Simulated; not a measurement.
# Sn2HO2: the cost of one run

Computed with an electronic-structure code (DFT PBE+D3(BJ), scalar-relativistic, plane waves, PAW, unless a step's input says otherwise).

11 further runs of the same task are left out: 11 set aside as unsound or not needed.

## 1. The system as given

It takes space group P4/nmm (No. 129, tetragonal). Conventional cell: a = 3.836 Å, b = 3.836 Å, c = 4.761 Å, α = 90.00°, β = 90.00°, γ = 90.00°. Sn (site symmetry 4mm) is surrounded by 4 O at 2.24 Å. Around O (site symmetry -4m2) lie 4 Sn at 2.24 Å.

As a file:

```cif
data_structure
_symmetry_space_group_name_H-M 'P 1'
_symmetry_Int_Tables_number 1
_cell_length_a 3.8362
_cell_length_b 3.8362
_cell_length_c 9.5224
_cell_angle_alpha 90.000
_cell_angle_beta 90.000
_cell_angle_gamma 90.000
_cell_volume 140.14
loop_
_atom_site_label
_atom_site_type_symbol
_atom_site_fract_x
_atom_site_fract_y
_atom_site_fract_z
_atom_site_occupancy
Sn1 Sn 0.75000 0.25000 0.87163 1
Sn2 Sn 0.25000 0.75000 0.12837 1
Sn3 Sn 0.75000 0.25000 0.37163 1
Sn4 Sn 0.25000 0.75000 0.62837 1
O1 O 0.25000 0.25000 0.25000 1
O2 O 0.75000 0.75000 0.75000 1
O3 O 0.25000 0.25000 0.75000 1
O4 O 0.75000 0.75000 0.25000 1
```

It goes back to an entry of the Materials Project, which need not be the stable form.

This cell was relaxed beforehand with the same method: volume 17.52 Å³/atom, gap on the mesh none (metal).

## 2. Plan of the scan

Atoms count from 1 in the order of the input.

H is moved over the surface cell at a fixed height above a rigid substrate; the origin of the map has the adsorbate above Sn4; the height is held at 3.00 Å.

The axes are (1) position of H5 along the first surface vector, from above Sn4: 8 values from 0.000 to 0.875, periodic; (2) position of H5 along the second surface vector, from above Sn4: 8 values from 0.000 to 0.875, periodic.

Nothing else is relaxed. Points are written as (first, second).

The two vectors of the plane (Å): (3.820, 0.000, 0.000); (0.000, 3.820, 0.000).

## 3. Point (0/8, 0/8) of the map's two axes

A dipole layer in the vacuum cancels the field that periodic copies would set up if the slab's two faces differ.

Input file input.yaml:

```yaml
crystal:
  lattice:
    - [3.8201629938, 0.0, 0.0]
    - [0.0, 3.8201629938, 0.0]
    - [0.0, 0.0, 19.3630415395]
  atoms:
    - { symbol: Sn, position: [0.75, 0.25, 0.2065791158] }
    - { symbol: O, position: [0.25, 0.25, 0.2675984948] }
    - { symbol: O, position: [0.75, 0.75, 0.2675984948] }
    - { symbol: Sn, position: [0.25, 0.75, 0.3286178737] }
    - { symbol: H, position: [0.25, 0.75, 0.4835522106], spin: 1.0 }
basis:
  ecutwfc: 420
kpoints:
  mp_grid: { grid: [7, 7, 1] }
hamiltonian:
  xc: pbe
  pseudopotentials: { kind: paw, paw: { folder: soft_1 } }
  dispersion: d3bj
scf:
  occupations: { method: gaussian, width: 0.05 }
output:
  forces: true
  eigenvalues: true
  populations: true
magnetization:
  spin_polarized: true
efield:
  axis: 3
  dipole_correction: true
  ramp_width: 0.04
```

Run with:

```bash
dft run input.yaml --threads 1 --pin off --max-ram 3072MiB --backend cpu --events-out ev --progress --plain --runs-dir out
```

**Question.** How long does this run take on 1 thread of Arm Neoverse V1, shared host, and how much memory does it need?

About 23 s, with a peak of 0.45 GiB.
